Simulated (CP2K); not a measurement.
# Si2H3F2 (SMILES F[SiH][SiH2]F) at PM3

What is the energy difference between two shapes of Si2H3F2 at PM3? Input form: an ASE script.

The results are computed with CP2K 2026.2.

1 further run of the same task is left out (it didn't finish).

### 1 The system as given

The species is Si2H3F2 (7 atoms), meant as a doublet with charge 0. SMILES: `F[SiH][SiH2]F`. Geometry: relaxed at GFN2-xTB. This is one conformer, not always the lowest.

Bond lengths: F1–Si2 1.635 Å, Si2–Si3 2.273 Å, Si3–F4 1.618 Å, Si2–H5 1.465 Å, Si3–H6 1.465 Å, Si3–H7 1.462 Å. Angles: F1–Si2–Si3 107.2°, Si2–Si3–F4 102.1°, F1–Si2–H5 98.9°, Si3–Si2–H5 125.8°, Si2–Si3–H6 125.1°, Si2–Si3–H7 112.2°, F4–Si3–H6 101.5°, F4–Si3–H7 104.4°, H6–Si3–H7 108.6°.

### 2 Energy and gradient at PM3

File molecule.xyz:

```xyz
7

F     -0.090430     0.970960    -2.162550
Si     0.857450     0.567440    -0.893140
Si    -0.444270    -0.566150     0.586140
F      0.645340    -1.102850     1.654920
H      1.488310     1.868590    -0.657950
H     -1.443640     0.043480     1.467630
H     -1.012760    -1.781480     0.004950
```

File cp2k_ase.py:

```python
import numpy as np
from ase.io import read
from ase.calculators.cp2k import CP2K

atoms = read("molecule.xyz")
atoms.set_cell([12.9, 13.7, 13.8])
atoms.center()
inp = """
&FORCE_EVAL
  METHOD QUICKSTEP
  &DFT
    MULTIPLICITY 2
    UNRESTRICTED_KOHN_SHAM T
    # Quickstep
    &QS
      METHOD PM3
      EPS_DEFAULT 1.0E-10
      &SE
        &COULOMB
          CUTOFF [angstrom] 50
          RC_RANGE [angstrom] 0
        &END COULOMB
        &EXCHANGE
          CUTOFF [angstrom] 50
          RC_RANGE [angstrom] 0
        &END EXCHANGE
      &END SE
    &END QS
    &POISSON
      PERIODIC NONE
      POISSON_SOLVER ANALYTIC
    &END POISSON
    # self-consistent field
    &SCF
      SCF_GUESS ATOMIC
      EPS_SCF 1.0E-07
      MAX_SCF 80
      ADDED_MOS 8
      &DIAGONALIZATION
        ALGORITHM STANDARD
      &END DIAGONALIZATION
      &MIXING
        METHOD DIRECT_P_MIXING
        ALPHA 0.4
      &END MIXING
    &END SCF
    &PRINT
      &MOMENTS
        PERIODIC F
        REFERENCE COM
        MAX_MOMENT 1
      &END MOMENTS
      &MO ON
        ENERGIES T
        OCCUPATION_NUMBERS T
        NDIGITS 6
        &EACH
          QS_SCF 0
        &END EACH
        ADD_LAST NUMERIC
      &END MO
      &HIRSHFELD OFF
      &END HIRSHFELD
    &END PRINT
  &END DFT
  # atoms, cell and kinds
  &SUBSYS
  &END SUBSYS
&END FORCE_EVAL
"""
calc = CP2K(command="cp2k.psmp -s", label="job", inp=inp, basis_set=None, basis_set_file=None, potential_file=None, pseudo_potential=None, xc=None, cutoff=None, max_scf=None, charge=None, uks=False,
            force_eval_method=None, print_level="LOW", poisson_solver=None, stress_tensor=False)
atoms.calc = calc
e = atoms.get_potential_energy()
f = atoms.get_forces()
print(f"energy = {e:.6f} eV")
print("forces (eV/angstrom):")
for s, v in zip(atoms.get_chemical_symbols(), f):
    print(f"{s:2s} {v[0]:10.5f} {v[1]:10.5f} {v[2]:10.5f}")
```

Launch:

```
$ OMP_NUM_THREADS=1 python cp2k_ase.py
```

What it wrote:

```text
energy = -1073.082066 eV
forces (eV/angstrom):
F     0.84907   -0.65627    0.66640
Si   -1.15088    1.42542   -2.66731
Si    0.62331   -1.12877    1.97802
F     0.07165   -0.11578    0.08366
H     0.56317    0.17333    0.59870
H    -0.58438    0.53703   -0.13651
H    -0.37194   -0.23496   -0.52296
```

job.out (excerpt; [...] marks lines left out):

```text
CP2K| version string:                                       CP2K version 2026.2
[...]
 GLOBAL| Method name                                                        CP2K
[...]
 GLOBAL| Run type                                                   ENERGY_FORCE
[...]
 *** WARNING in qs_kind_types.F:2264 :: Information provided in the input ***
 *** file regarding BASIS for KIND <F> will be ignored!                   ***
 *** WARNING in qs_kind_types.F:2264 :: Information provided in the input ***
 *** file regarding BASIS for KIND <Si> will be ignored!                  ***
 *** WARNING in qs_kind_types.F:2264 :: Information provided in the input ***
 *** file regarding BASIS for KIND <H> will be ignored!                   ***
[...]
 *** WARNING in qs_environment.F:2191 :: More ADDED_MOs requested for beta ***
[... 2 lines left out ...]
 *** WARNING in qs_environment.F:2210 :: More added MOs requested than     ***
[... 2 lines left out ...]
 *** warning.                                                              ***
[...]
  *** SCF run converged in    27 steps ***
[...]
 SE_DIPOLE| Moment [Debye]          0.27360695      -0.44969839       0.19535901
 SE_DIPOLE| Derivative [a.u.]       0.00000000       0.00000000       0.00000000
 ENERGY| Total FORCE_EVAL ( QS ) energy [hartree]            -39.435042014501427
[...]
```

It took 1.4 s on 1 thread of Intel Xeon 6975P-C (Granite Rapids), shared host; peak memory 0.18 GiB.

### 3 The distorted shape

File molecule.xyz:

```xyz
7

F     -0.114720     0.987768    -2.183896
Si     1.013250     0.543282    -0.952805
Si    -0.515872    -0.648375     0.618647
F      0.699092    -1.044712     1.738555
H      1.305319     1.818753    -0.627889
H     -1.480773     0.209551     1.531741
H     -1.072589    -1.710199    -0.025744
```

File calc.py:

```python
import numpy as np
from ase.io import read
from ase.calculators.cp2k import CP2K

atoms = read("molecule.xyz")
atoms.set_cell([12.8, 13.5, 13.9])
atoms.center()
cp2k_input = """
&FORCE_EVAL
    METHOD Quickstep
    &DFT
        CHARGE 0
        MULTIPLICITY 2
        UKS T
        &QS
            METHOD PM3
            EPS_DEFAULT 1.0E-10
            &SE
                &COULOMB
                    CUTOFF [angstrom] 50
                    RC_RANGE [angstrom] 0
                &END COULOMB
                &EXCHANGE
                    CUTOFF [angstrom] 50
                    RC_RANGE [angstrom] 0
                &END EXCHANGE
            &END SE
        &END QS
        &POISSON
            PERIODIC NONE
            POISSON_SOLVER ANALYTIC
        &END POISSON
        &SCF
            SCF_GUESS ATOMIC
            EPS_SCF 1.0E-07
            MAX_SCF 80
            ADDED_MOS 8
            &DIAGONALIZATION
                ALGORITHM STANDARD
            &END DIAGONALIZATION
            &MIXING
                METHOD DIRECT_P_MIXING
                ALPHA 0.4
            &END MIXING
        &END SCF
        &PRINT
            &MOMENTS
                PERIODIC F
                REFERENCE COM
                MAX_MOMENT 1
            &END MOMENTS
            &MO ON
                ENERGIES T
                OCCUPATION_NUMBERS T
                NDIGITS 6
                &EACH
                    QS_SCF 0
                &END EACH
                ADD_LAST NUMERIC
            &END MO
            &HIRSHFELD OFF
            &END HIRSHFELD
        &END PRINT
    &END DFT
    &SUBSYS
    &END SUBSYS
&END FORCE_EVAL
"""
cp2k = CP2K(command="cp2k.psmp -s", label="run", inp=cp2k_input, basis_set=None, basis_set_file=None, potential_file=None, pseudo_potential=None, xc=None, cutoff=None, max_scf=None, charge=None, uks=False,
            force_eval_method=None, print_level="LOW", poisson_solver=None, stress_tensor=False)
atoms.calc = cp2k
e = atoms.get_potential_energy()
f = atoms.get_forces()
print(f"energy = {e:.6f} eV")
print("forces (eV/angstrom):")
for s, v in zip(atoms.get_chemical_symbols(), f):
    print(f"{s:2s} {v[0]:10.5f} {v[1]:10.5f} {v[2]:10.5f}")
```

Launch:

```
$ OMP_NUM_THREADS=1 python calc.py
```

What it wrote:

```text
energy = -1072.334897 eV
forces (eV/angstrom):
F     2.48489   -1.38052    1.94665
Si   -4.42539    0.42055   -3.10160
Si    3.11106    1.19977    3.37574
F    -2.13419    0.06863   -1.63876
H     1.13451    1.22786    0.91791
H     0.43879   -0.48172   -1.04267
H    -0.60967   -1.05458   -0.45727
```

run.out (excerpt; [...] marks lines left out):

```text
CP2K| version string:                                       CP2K version 2026.2
[...]
 GLOBAL| Method name                                                        CP2K
[...]
 GLOBAL| Run type                                                   ENERGY_FORCE
[...]
 *** WARNING in qs_kind_types.F:2264 :: Information provided in the input ***
 *** file regarding BASIS for KIND <F> will be ignored!                   ***
 *** WARNING in qs_kind_types.F:2264 :: Information provided in the input ***
 *** file regarding BASIS for KIND <Si> will be ignored!                  ***
 *** WARNING in qs_kind_types.F:2264 :: Information provided in the input ***
 *** file regarding BASIS for KIND <H> will be ignored!                   ***
[...]
 *** WARNING in qs_environment.F:2191 :: More ADDED_MOs requested for beta ***
[... 2 lines left out ...]
 *** WARNING in qs_environment.F:2210 :: More added MOs requested than     ***
[... 2 lines left out ...]
 *** warning.                                                              ***
[...]
  *** SCF run converged in    29 steps ***
[...]
 SE_DIPOLE| Moment [Debye]          0.22914295       0.32908267      -0.03498194
 SE_DIPOLE| Derivative [a.u.]       0.00000000       0.00000000       0.00000000
 ENERGY| Total FORCE_EVAL ( QS ) energy [hartree]            -39.407584067328230
[...]
```

Wall time 1.4 s (1 thread of Intel Xeon 6975P-C (Granite Rapids), shared host); peak memory 0.18 GiB.

### 4 Outcome

At PM3:

```
                                           quantity            value
                          first shape: total energy     -39.43504 Eh
                         first shape: dipole moment           0.56 D
    first shape: HOMO energy (highest over α and β)         -8.15 eV
     first shape: LUMO energy (lowest over α and β)         -2.22 eV
                     first shape: heat of formation  -125.3 kcal/mol
                      distorted shape: total energy     -39.40758 Eh
                     distorted shape: dipole moment           0.40 D
distorted shape: HOMO energy (highest over α and β)         -8.37 eV
 distorted shape: LUMO energy (lowest over α and β)         -2.49 eV
                 distorted shape: heat of formation  -108.1 kcal/mol
             energy change with the atoms displaced         0.747 eV
```

With the atoms displaced the energy rises by 0.75 eV (17.2 kcal/mol). The first shape isn't relaxed at this level, so the change isn't measured from a minimum.
